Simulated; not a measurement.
# Si: from a guess to a relaxed structure, part 4 of 4

The task: take a trial cell of Si to zero force and stress, then test the end with a random kick.

DFT PBE, scalar-relativistic, plane waves, PAW.

## (9) Final relaxation (after the kick)

input.yaml

```yaml
crystal:
  lattice:
    - [1.3531347553, -2.2226355589, 0.0]
    - [1.3531347553, 2.2226355589, 0.0]
    - [0.0, 0.0, 2.5040307259]
  atoms:
    - { symbol: Si, position: [0.5, 0.5, 0.5] }
basis:
  ecutwfc: 420
kpoints:
  mp_grid: { grid: [24, 24, 22] }
hamiltonian:
  xc: pbe
scf:
  occupations: { method: gaussian, width: 0.1 }
output:
  forces: true
  stress: true
  eigenvalues: true
relax:
  adjacent_minimum: "off"
  f_tol: 0.01
  max_steps: 80
  cell: { stress_tol: 0.05 }
```

On the command line:

```console
> dft run input.yaml --threads 1 --pin off --max-ram 2560MiB --backend cpu --events-out ev --progress --plain --runs-dir out
```

Standard output:

```text
Warning: RAYON_NUM_THREADS=1 ignored (pool sized by the plan → 1); use --threads N
Engine: dft, x86_64-unknown-linux-gnu
Pseudopotentials: kind: paw
Pseudopotential: Si, paw, valence charge 4, recommended cutoff 420 eV (normal), Si.paw
Functional definition: PBE
  parameter kappa = 0.804
  parameter beta = 0.06672455060314922
  exchange = pbe_x(kappa = kappa, mu = beta*pi^2/3)
  correlation = pbe_c(beta = beta)
Crystal: 1 atoms, lattice volume = 15.062 Å³
Basis set: ecut = 420 eV, 307 PW (Γ), exchange–correlation on 36×36×36 points (8 copies of the dense FFT grid, shifted against one another)
Bands: 6, of which v1, the nominal top of the filled ones, is band 2 counted from 1 (1 counted from 0)
Symmetry: 8 space group operations
Space group: Cmmm (ITA 65), of the structure as read, at distance tolerance 2.5e-5 Å
k-points: 1884 of 12672
Non-local potential: Si, projectors of the file, l = 0: 2, l = 1: 2, l = 2: 2
PAW form: soft (Blöchl's): semilocal exchange-correlation on the pseudo side does not see the compensation charge
PAW one-centre angular grid: Si, 110 points (default); XC on 64 Gauss nodes
Initial density: superposition of atomic densities (neutral atoms: chi_scale 0, normalization atom), corrected by the library's trained network
Initial wavefunctions: pseudopotential atomic-orbital guess
Functional: x = pbe(κ = 0.804, μ = 0.2195149727645171), c = pbe(β = 0.06672455060314922)
SCF iter   1: F=—  HF=-635.500410 eV  |F-HF|=—  |Δ(HF+E_count)|=         —  Δρ=1.24e-3  dr2=1.83e-4  ethr=1.77e-3  ⟨swp⟩=5.0  Hψ=105617  notcnv=0
preconditioner: auto → none  [metal: Δε(μ)=0.015 eV  Ē_g=13.691 eV  σ=0.100 eV  W_gap=0.09  n_scr=0 (ndim 8)  ℏωp=19.1 eV  f_vac=0.000  D(μ)=0.40/eV (n_scr^D=0)]
SCF iter   2: F=—  HF=-635.500431 eV  |F-HF|=—  |Δ(HF+E_count)|=   2.11e-5  Δρ=4.48e-4  dr2=1.35e-5  ethr=4.56e-6  ⟨swp⟩=1.7  Hψ=27893  notcnv=0
SCF iter   3: F=—  HF=-635.500430 eV  |F-HF|=—  |Δ(HF+E_count)|=   1.08e-6  Δρ=1.23e-4  dr2=7.80e-7  ethr=3.39e-7  ⟨swp⟩=2.0  Hψ=14660  notcnv=0
iter 4 did not close the SCF: its close was put off for the readings that it lacked (scf_convergence_deferred on its scf_iter line)
SCF iter   4: F=-635.500432 eV  HF=-635.500432 eV  |F-HF|=2.28e-9  |Δ(HF+E_count)|=   1.35e-6  Δρ=7.83e-6  dr2=7.85e-9  ethr=1.95e-8  ⟨swp⟩=2.0  Hψ=14857  notcnv=0
iter 5 did not close the SCF: its close was put off for the readings that it lacked (scf_convergence_deferred on its scf_iter line)
SCF iter   5: F=-635.500432 eV  HF=-635.500432 eV  |F-HF|=2.11e-10  |Δ(HF+E_count)|=   1.15e-9  Δρ=1.78e-6  dr2=4.76e-10  ethr=1.96e-10  ⟨swp⟩=1.9  Hψ=14381  notcnv=0
SCF iter   6: F=-635.500432 eV  HF=-635.500432 eV  |F-HF|=8.98e-12  |Δ(HF+E_count)|=  1.52e-10  Δρ=3.70e-7  dr2=2.16e-11  ethr=1.19e-11  ⟨swp⟩=1.4  Hψ=32959  notcnv=0
SCF 1 converged in 6 iterations: F = -635.500432 eV  dr2 = 2.16e-11
relax step   1: F+E_penalty+E_count = -635.50043171 eV  Δ(F+E_penalty+E_count) = +0.000e0 eV  max|allowed force component| = 0.000e0 eV/Å  Δτ_max = 0.0000 Å  P = +0.364 GPa  Ω = 15.062 Å³  (6 SCF iters, dr2 threshold 1.00e-7 eV, accepted)
Crystal: 1 atoms, lattice volume = 15.092 Å³
Initial density: handed on by an earlier stage of this run
Initial wavefunctions: those handed on with the density
iter 1 solved again at ethr=4.46e-6 eV; its pass at ethr=3.10e-3 eV (dr2=1.79e-4 eV) is discarded
SCF iter   1: F=—  HF=-635.503114 eV  |F-HF|=—  |Δ(HF+E_count)|=         —  Δρ=1.05e-3  dr2=1.84e-4  ethr=4.46e-6  ⟨swp⟩=1.8  Hψ=114042  notcnv=0
preconditioner: auto → none  [metal: Δε(μ)=0.002 eV  Ē_g=13.672 eV  σ=0.100 eV  W_gap=0.01  n_scr=0 (ndim 8)  ℏωp=19.1 eV  f_vac=0.000  D(μ)=0.38/eV (n_scr^D=0)]
SCF iter   2: F=—  HF=-635.503052 eV  |F-HF|=—  |Δ(HF+E_count)|=   6.21e-5  Δρ=3.74e-4  dr2=2.20e-5  ethr=4.46e-6  ⟨swp⟩=1.0  Hψ=11304  notcnv=0
SCF iter   3: F=—  HF=-635.503032 eV  |F-HF|=—  |Δ(HF+E_count)|=   1.92e-5  Δρ=2.43e-5  dr2=5.19e-8  ethr=2.50e-9  ⟨swp⟩=4.5  Hψ=68710  notcnv=0
SCF iter   4: F=-635.503032 eV  HF=-635.503032 eV  |F-HF|=1.29e-10  |Δ(HF+E_count)|=   8.91e-9  Δρ=3.93e-6  dr2=1.25e-9  ethr=1.30e-9  ⟨swp⟩=2.0  Hψ=35576  notcnv=0
SCF 2 converged in 4 iterations: F = -635.503032 eV  dr2 = 1.25e-9
relax step   2: F+E_penalty+E_count = -635.50303238 eV  Δ(F+E_penalty+E_count) = -2.601e-3 eV  max|allowed force component| = 0.000e0 eV/Å  Δτ_max = 0.0000 Å  P = +0.097 GPa  Ω = 15.092 Å³  energy of the carried Pulay correction = -5.293e-6 eV  (4 SCF iters, dr2 threshold 1.00e-7 eV, accepted)
Basis set: ecut = 420 eV, 295 PW (Γ), exchange–correlation on 36×36×36 points (8 copies of the dense FFT grid, shifted against one another)
iter 1 solved again at ethr=9.93e-6 eV; its pass at ethr=3.10e-3 eV (dr2=3.97e-4 eV) is discarded
SCF iter   1: F=—  HF=-635.504839 eV  |F-HF|=—  |Δ(HF+E_count)|=         —  Δρ=1.60e-3  dr2=4.09e-4  ethr=9.93e-6  ⟨swp⟩=1.5  Hψ=115750  notcnv=0
preconditioner: auto → none  [metal: Δε(μ)=0.013 eV  Ē_g=13.687 eV  σ=0.100 eV  W_gap=0.08  n_scr=0 (ndim 8)  ℏωp=19.1 eV  f_vac=0.000  D(μ)=0.36/eV (n_scr^D=0)]
SCF iter   2: F=—  HF=-635.504709 eV  |F-HF|=—  |Δ(HF+E_count)|=   1.30e-4  Δρ=5.88e-4  dr2=5.27e-5  ethr=9.93e-6  ⟨swp⟩=1.0  Hψ=11304  notcnv=0
SCF iter   3: F=—  HF=-635.504680 eV  |F-HF|=—  |Δ(HF+E_count)|=   2.84e-5  Δρ=3.76e-5  dr2=1.02e-7  ethr=1.32e-6  ⟨swp⟩=1.6  Hψ=13107  notcnv=0
SCF iter   4: F=-635.504681 eV  HF=-635.504681 eV  |F-HF|=9.69e-10  |Δ(HF+E_count)|=   7.89e-8  Δρ=5.60e-6  dr2=1.93e-9  ethr=2.50e-9  ⟨swp⟩=5.0  Hψ=58398  notcnv=0
SCF 3 converged in 4 iterations: F = -635.504681 eV  dr2 = 1.93e-9
relax step   3: F+E_penalty+E_count = -635.50468054 eV  Δ(F+E_penalty+E_count) = -1.648e-3 eV  max|allowed force component| = 0.000e0 eV/Å  Δτ_max = 0.0000 Å  P = +0.297 GPa  Ω = 15.062 Å³  energy of the carried Pulay correction = +9.608e-7 eV  (4 SCF iters, dr2 threshold 1.00e-7 eV, accepted)
Crystal: 1 atoms, lattice volume = 15.106 Å³
iter 1 solved again at ethr=5.21e-7 eV; its pass at ethr=3.10e-3 eV (dr2=2.08e-5 eV) is discarded
SCF iter   1: F=—  HF=-635.504824 eV  |F-HF|=—  |Δ(HF+E_count)|=         —  Δρ=3.74e-4  dr2=2.14e-5  ethr=5.21e-7  ⟨swp⟩=1.9  Hψ=109197  notcnv=0
preconditioner: auto → none  [metal: Δε(μ)=0.009 eV  Ē_g=13.662 eV  σ=0.100 eV  W_gap=0.05  n_scr=0 (ndim 8)  ℏωp=19.1 eV  f_vac=0.000  D(μ)=0.37/eV (n_scr^D=0)]
SCF iter   2: F=—  HF=-635.504806 eV  |F-HF|=—  |Δ(HF+E_count)|=   1.85e-5  Δρ=1.43e-4  dr2=2.90e-6  ethr=5.21e-7  ⟨swp⟩=1.0  Hψ=11304  notcnv=0
SCF iter   3: F=-635.504805 eV  HF=-635.504805 eV  |F-HF|=2.31e-10  |Δ(HF+E_count)|=   9.71e-7  Δρ=1.12e-5  dr2=1.06e-8  ethr=2.50e-9  ⟨swp⟩=3.3  Hψ=41568  notcnv=0
SCF 4 converged in 3 iterations: F = -635.504805 eV  dr2 = 1.06e-8
relax step   4: F+E_penalty+E_count = -635.50480491 eV  Δ(F+E_penalty+E_count) = -1.244e-4 eV  max|allowed force component| = 0.000e0 eV/Å  Δτ_max = 0.0000 Å  P = -0.030 GPa  Ω = 15.106 Å³  energy of the carried Pulay correction = -4.485e-6 eV  (3 SCF iters, dr2 threshold 1.00e-7 eV, accepted)
Crystal: 1 atoms, lattice volume = 15.102 Å³
iter 1 solved again at ethr=9.49e-7 eV; its pass at ethr=3.10e-3 eV (dr2=3.80e-5 eV) is discarded
SCF iter   1: F=—  HF=-635.504908 eV  |F-HF|=—  |Δ(HF+E_count)|=         —  Δρ=4.94e-4  dr2=3.91e-5  ethr=9.49e-7  ⟨swp⟩=2.0  Hψ=109758  notcnv=0
preconditioner: auto → none  [metal: Δε(μ)=0.010 eV  Ē_g=13.663 eV  σ=0.100 eV  W_gap=0.06  n_scr=0 (ndim 8)  ℏωp=19.1 eV  f_vac=0.000  D(μ)=0.38/eV (n_scr^D=0)]
SCF iter   2: F=—  HF=-635.504884 eV  |F-HF|=—  |Δ(HF+E_count)|=   2.43e-5  Δρ=1.83e-4  dr2=5.17e-6  ethr=9.49e-7  ⟨swp⟩=1.0  Hψ=11304  notcnv=0
SCF iter   3: F=-635.504882 eV  HF=-635.504882 eV  |F-HF|=4.21e-9  |Δ(HF+E_count)|=   1.72e-6  Δρ=1.13e-5  dr2=7.70e-9  ethr=2.50e-9  ⟨swp⟩=3.8  Hψ=49415  notcnv=0
SCF 5 converged in 3 iterations: F = -635.504882 eV  dr2 = 7.70e-9
relax step   5: F+E_penalty+E_count = -635.50488202 eV  Δ(F+E_penalty+E_count) = -7.710e-5 eV  max|allowed force component| = 0.000e0 eV/Å  Δτ_max = 0.0000 Å  P = -0.003 GPa  Ω = 15.102 Å³  energy of the carried Pulay correction = -1.842e-6 eV  (3 SCF iters, dr2 threshold 1.00e-7 eV, accepted)
Basis set: ecut = 420 eV, 315 PW (Γ), exchange–correlation on 36×36×36 points (8 copies of the dense FFT grid, shifted against one another)
iter 1 solved again at ethr=1.17e-6 eV; its pass at ethr=3.10e-3 eV (dr2=4.69e-5 eV) is discarded
SCF iter   1: F=—  HF=-635.504917 eV  |F-HF|=—  |Δ(HF+E_count)|=         —  Δρ=5.50e-4  dr2=4.82e-5  ethr=1.17e-6  ⟨swp⟩=2.0  Hψ=109986  notcnv=0
preconditioner: auto → none  [metal: Δε(μ)=0.009 eV  Ē_g=13.663 eV  σ=0.100 eV  W_gap=0.05  n_scr=0 (ndim 8)  ℏωp=19.1 eV  f_vac=0.000  D(μ)=0.38/eV (n_scr^D=0)]
SCF iter   2: F=—  HF=-635.504890 eV  |F-HF|=—  |Δ(HF+E_count)|=   2.71e-5  Δρ=2.06e-4  dr2=6.55e-6  ethr=1.17e-6  ⟨swp⟩=1.0  Hψ=11304  notcnv=0
SCF iter   3: F=—  HF=-635.504888 eV  |F-HF|=—  |Δ(HF+E_count)|=   2.04e-6  Δρ=1.23e-5  dr2=8.52e-9  ethr=4.11e-10  ⟨swp⟩=4.3  Hψ=53625  notcnv=0
SCF iter   4: F=-635.504888 eV  HF=-635.504888 eV  |F-HF|=1.14e-11  |Δ(HF+E_count)|=   6.03e-9  Δρ=1.12e-6  dr2=1.22e-10  ethr=2.13e-10  ⟨swp⟩=1.9  Hψ=35357  notcnv=0
SCF 6 converged in 4 iterations: F = -635.504888 eV  dr2 = 1.22e-10
relax step   6: F+E_penalty+E_count = -635.50488778 eV  Δ(F+E_penalty+E_count) = -5.759e-6 eV  max|allowed force component| = 0.000e0 eV/Å  Δτ_max = 0.0000 Å  P = -0.009 GPa  Ω = 15.102 Å³  energy of the carried Pulay correction = -2.919e-8 eV  (4 SCF iters, dr2 threshold 1.64e-8 eV, accepted)
iter 1 solved again at ethr=2.91e-7 eV; its pass at ethr=3.10e-3 eV (dr2=1.16e-5 eV) is discarded
SCF iter   1: F=—  HF=-635.504918 eV  |F-HF|=—  |Δ(HF+E_count)|=         —  Δρ=2.71e-4  dr2=1.19e-5  ethr=2.91e-7  ⟨swp⟩=1.9  Hψ=109033  notcnv=0
preconditioner: auto → none  [metal: Δε(μ)=0.002 eV  Ē_g=13.665 eV  σ=0.100 eV  W_gap=0.01  n_scr=0 (ndim 8)  ℏωp=19.1 eV  f_vac=0.000  D(μ)=0.38/eV (n_scr^D=0)]
SCF iter   2: F=—  HF=-635.504902 eV  |F-HF|=—  |Δ(HF+E_count)|=   1.60e-5  Δρ=9.79e-5  dr2=1.50e-6  ethr=2.91e-7  ⟨swp⟩=1.0  Hψ=11304  notcnv=0
SCF iter   3: F=-635.504902 eV  HF=-635.504902 eV  |F-HF|=9.89e-10  |Δ(HF+E_count)|=   5.11e-7  Δρ=5.61e-6  dr2=1.90e-9  ethr=1.53e-9  ⟨swp⟩=3.1  Hψ=38834  notcnv=0
SCF 7 converged in 3 iterations: F = -635.504902 eV  dr2 = 1.90e-9
relax step   7: F+E_penalty+E_count = -635.50490151 eV  Δ(F+E_penalty+E_count) = -1.374e-5 eV  max|allowed force component| = 0.000e0 eV/Å  Δτ_max = 0.0000 Å  P = +0.004 GPa  Ω = 15.102 Å³  energy of the carried Pulay correction = -1.018e-6 eV  (3 SCF iters, dr2 threshold 6.11e-8 eV, accepted)
Initial wavefunctions: pseudopotential atomic-orbital guess (no wavefunctions were taken with the density)
iter 1 solved again at ethr=9.56e-8 eV; its pass at ethr=3.10e-3 eV (dr2=3.83e-6 eV) is discarded
SCF iter   1: F=—  HF=-635.504956 eV  |F-HF|=—  |Δ(HF+E_count)|=         —  Δρ=2.97e-5  dr2=1.21e-8  ethr=9.56e-8  ⟨swp⟩=3.0  Hψ=139242  notcnv=0
SCF iter   2: F=—  HF=-635.504944 eV  |F-HF|=—  |Δ(HF+E_count)|=   1.18e-5  Δρ=1.50e-5  dr2=3.39e-9  ethr=3.03e-10  ⟨swp⟩=2.0  Hψ=15128  notcnv=0
SCF iter   3: F=—  HF=-635.504944 eV  |F-HF|=—  |Δ(HF+E_count)|=   3.58e-8  Δρ=1.75e-6  dr2=3.34e-10  ethr=8.48e-11  ⟨swp⟩=2.0  Hψ=15104  notcnv=0
SCF iter   4: F=—  HF=-635.504944 eV  |F-HF|=—  |Δ(HF+E_count)|=  4.48e-11  Δρ=6.12e-7  dr2=4.59e-11  ethr=8.35e-12  ⟨swp⟩=1.0  Hψ=11304  notcnv=0
SCF iter   5: F=-635.504944 eV  HF=-635.504944 eV  |F-HF|=2.27e-13  |Δ(HF+E_count)|=  7.05e-12  Δρ=2.81e-8  dr2=5.48e-14  ethr=1.00e-12  ⟨swp⟩=4.9  Hψ=32060  notcnv=0
SCF 8 converged in 5 iterations: F = -635.504944 eV  dr2 = 5.48e-14
relax step   8: F+E_penalty+E_count = -635.50494408 eV  Δ(F+E_penalty+E_count) = -4.257e-5 eV  max|allowed force component| = 0.000e0 eV/Å  Δτ_max = 0.0000 Å  P = +0.009 GPa  Ω = 15.102 Å³  stress off target by 4.65e-2 GPa  SCF on the basis re-selected at this cell (its energy is not comparable with the rows above)  (5 SCF iters)
basis re-selected at this cell: Δ(F+E_penalty+E_count) = -4.257e-5 eV, ΔP = +0.005 GPa vs the last step (what re-selecting the basis moved, of the pressure what is left beyond the Pulay correction that the steps carried, after the strain that the cell walked since its last selection, with what the two solves' SCF thresholds leave and, on support functions, any second-order correction that the steps lacked; it is no measure of the basis error at this ecutwfc). This SCF's stress stands 4.65e-2 GPa from its target on what of the cell is left free (relax.cell.stress_tol is 5.00e-2 GPa) and its largest allowed force component is 0.00e0 eV/Å (relax.f_tol is 1.00e-2 eV/Å): within both
SCF converged after 5 iterations
Free energy (F): -635.504944 eV
Harris-Foulkes:  -635.504944 eV  (|F-HF|=2.27e-13)
Internal energy: -635.503038 eV  (E = F + TS)
E sigma→0 (E₀):  -635.503991 eV
Entropy (-TS):   -0.001906 eV (-1.906 meV/atom)
Fermi energy:    9.878466 eV
--- Per-component energies (eV) ---
  E_band       = 17.392402
  E_kinetic    = 40.985156
  E_local      = -1.470659  (includes V_loc(G=0)·N_el)
  E_nonlocal   = 25.414004
  E_hartree    = 1.099740
  E_xc         = -55.819768
  E_vxc        = -47.608145  (∫ρ·V_xc dr)
  E_paw        = -512.393403  (= ΣΔE_a)
  E_vpaw       = -2.127440  (= ΣTr[D̂ρ^β])
  E_aug_tail   = 0.000006  (compensation charges beyond the density's cutoff)
  E_ewald      = -133.318113
  E_smearing   = -0.001906  (= −TS)
  E_closure    = 0.000000  (closes the sum)
  Σ components = -635.504944   (vs F -635.504944, Δ=0.00e0)
--- Forces (eV/Å), atoms counted from 1 ---
  atom   1  Si     0.00000000     0.00000000     0.00000000
  max |Σ_I F_I| component: 4.93e-32 eV/Å
--- Stress (GPa, compression-positive) ---
       -0.035199       0.000000       0.000000
        0.000000       0.015469       0.000000
        0.000000       0.000000       0.046494
  P = ⅓ Tr σ = 0.0089 GPa (0.089 kbar)
--- Band table (eV; the first three rows and the last of 1884) ---
  k-point 0: bands = ["-4.0267", "17.3513", "17.7216", "19.8640", "19.8940", "21.9557"]
  k-point 1: bands = ["-3.9791", "15.8662", "19.1855", "19.9014", "19.9313", "21.9940"]
  k-point 2: bands = ["-3.8366", "14.2200", "20.0131", "20.0430", "20.7572", "22.1078"]
  k-point 1883: bands = ["7.0074", "7.7773", "7.8938", "11.4422", "18.3867", "21.9693"]
--- Relaxed structure (7 steps of the walk, 7 accepted, 1 SCFs on fresh bases) ---
  F+E_penalty+E_count = -635.50494408 eV   max|allowed force component| = 0.000e0 eV/Å   (the final SCF, on the basis selected at the relaxed cell)
  cell:  # Å, volume = 15.1016 Å³
    - [1.3249267486295095, -2.2916441093960227, 0.0]
    - [1.3249267486295095, 2.2916441093960227, 0.0]
    - [0.0, 0.0, 2.4868673159572428]
  atoms:
    - { symbol: Si, position: [0.5, 0.5, 0.5] }
```

It took 5.1 min on 1 thread of Intel Xeon at 2.50GHz (Skylake/Cascade Lake), shared host; peak memory 0.59 GiB.

The steps of the relaxation:

| step | energy from step 1 (eV/cell) | largest force component (eV/Å) | pressure (GPa) | volume (Å³) |
| --- | --- | --- | --- | --- |
| 1 | 0.0000 | 0.0000 | 0.36 | 15.06 |
| 2 | -0.0026 | 0.0000 | 0.10 | 15.09 |
| 3 | -0.0042 | 0.0000 | 0.30 | 15.06 |
| 4 | -0.0044 | 0.0000 | -0.03 | 15.11 |
| 5 | -0.0044 | 0.0000 | 0.00 | 15.10 |
| 6 | -0.0045 | 0.0000 | -0.01 | 15.10 |
| 7 | -0.0045 | 0.0000 | 0.00 | 15.10 |
| 8 | -0.0045 | 0.0000 | 0.01 | 15.10 |

Step 1 is the start. Step 8 repeats the geometry before it on a plane-wave basis chosen anew for that cell, so its energy need not be comparable with the rows above.

Lengths and angles in the start's conventional setting:

|  | before | after | change |
| --- | --- | --- | --- |
| a (Å) | 2.706 | 2.650 | -2.1 % |
| b (Å) | 4.445 | 4.583 | +3.1 % |
| c (Å) | 2.504 | 2.487 | -0.7 % |
| volume (Å³/atom) | 15.06 | 15.10 | +0.3 % |
| shortest distance (Å) | 2.504 | 2.487 | -0.7 % |
| space group (0.01 Å) | Cmmm | P6/mmm | changed |

Forces and stress were held to the start's 8 operations: a distortion of lower symmetry was not tested.

## (10) What came out

This closing draws on all 4 parts. Changes of volume or cell count from the first structure of part 1.

| quantity | value |
| --- | --- |
| symmetry at the first end (tolerance 0.05 Å) | space group P6/mmm (No. 191) |
| conventional cell | a = 2.651 Å, b = 2.651 Å, c = 2.480 Å, α = 90.00°, β = 90.00°, γ = 120.00° |
| volume | 15.09 Å³/atom |
| energy over the standard state | +0.31 eV/atom |
| gap on the mesh | none (metal) |

**Reading.** The symmetry goes from space group Immm (No. 71) to space group P6/mmm (No. 191) (read at 0.05 Å; 0.001 Å gives Cmmm (No. 65)), and the volume per atom shrinks by 36.6 % from the first guess. It lies above the element's standard state, so it is metastable at best. The kicked cell came back to the same energy, so the end is stable against the distortions that fit this cell and this draw; modes that don't fit the cell aren't tested.
